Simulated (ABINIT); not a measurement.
AlSi2Cl:

```xyz
4
Lattice="3.8028 0.0000 0.0000 -1.9014 3.2933 0.0000 0.0000 0.0000 4.9899" Properties=species:S:1:pos:R:3 pbc="T T T"
Al    1.9014    1.0978    2.4949
Si    0.0000    0.0000    3.7265
Si    0.0000    0.0000    1.2633
Cl    0.0000    2.1956    0.0000
```

The cell was built by a generator and needn't be a form met in nature.

```yaml
Program: ABINIT 10.8.3 (patched build)
Task: relaxation of cell and atoms
Functional: PBE
Potentials_or_basis: JTH PAW PBE v2.0
Cutoff: 680 eV
k_mesh: 8 × 8 × 6
Occupations: fermi-dirac, width 0.05 eV
Spin: no spin polarisation
```

At the start: pressure 21.3 GPa; volume 15.62 Å³/atom.

**Question.** How do energy, volume and symmetry change on relaxing?

**Answer.** Over 11 steps the energy falls by 282.4 meV/atom and the volume is 20.01 Å³/atom (+28.1 %); space group P-6m2 (No. 187, to 0.05 Å).

The path:
```
step  energy change (eV)  largest force (eV/Å)  pressure (GPa)  volume (Å³)
   1              0.0000                0.8609           21.29        62.49
   2             -0.4825                0.7332           13.62        66.65
   3             -0.9566                1.4594            4.25        76.37
   4             -1.0599                0.5381           -2.26        82.89
   5             -1.0988                0.1127           -0.80        80.92
   6             -1.1071                0.0996           -0.26        80.32
   7             -1.1151                0.1979            0.03        79.98
   8             -1.1280                0.1293            0.42        79.52
   9             -1.1286                0.0712           -0.27        80.55
  10             -1.1294                0.0302            0.02        79.99
  11             -1.1295                0.0003           -0.01        80.05
```

Final structure:
```
Al Si Cl
1.0
     4.30171    0.00000    0.00000
    -2.15085    3.72539    0.00000
     0.00000    0.00000    4.99533
Al Si Cl
1 2 1
Direct
  0.66667 0.33333 0.50000
  0.00000 0.00000 0.74048
  0.00000 0.00000 0.25952
  0.33333 0.66667 0.00000
```

Caveat: the volume moved by over 15 %.

The PBE cell relaxation behind this (4 atoms in its input) took 11 min (wall time) on one thread of Arm Neoverse V2. Command: `abinit run.abi > log 2>&1`. The host was shared with other jobs, which can slow a run.
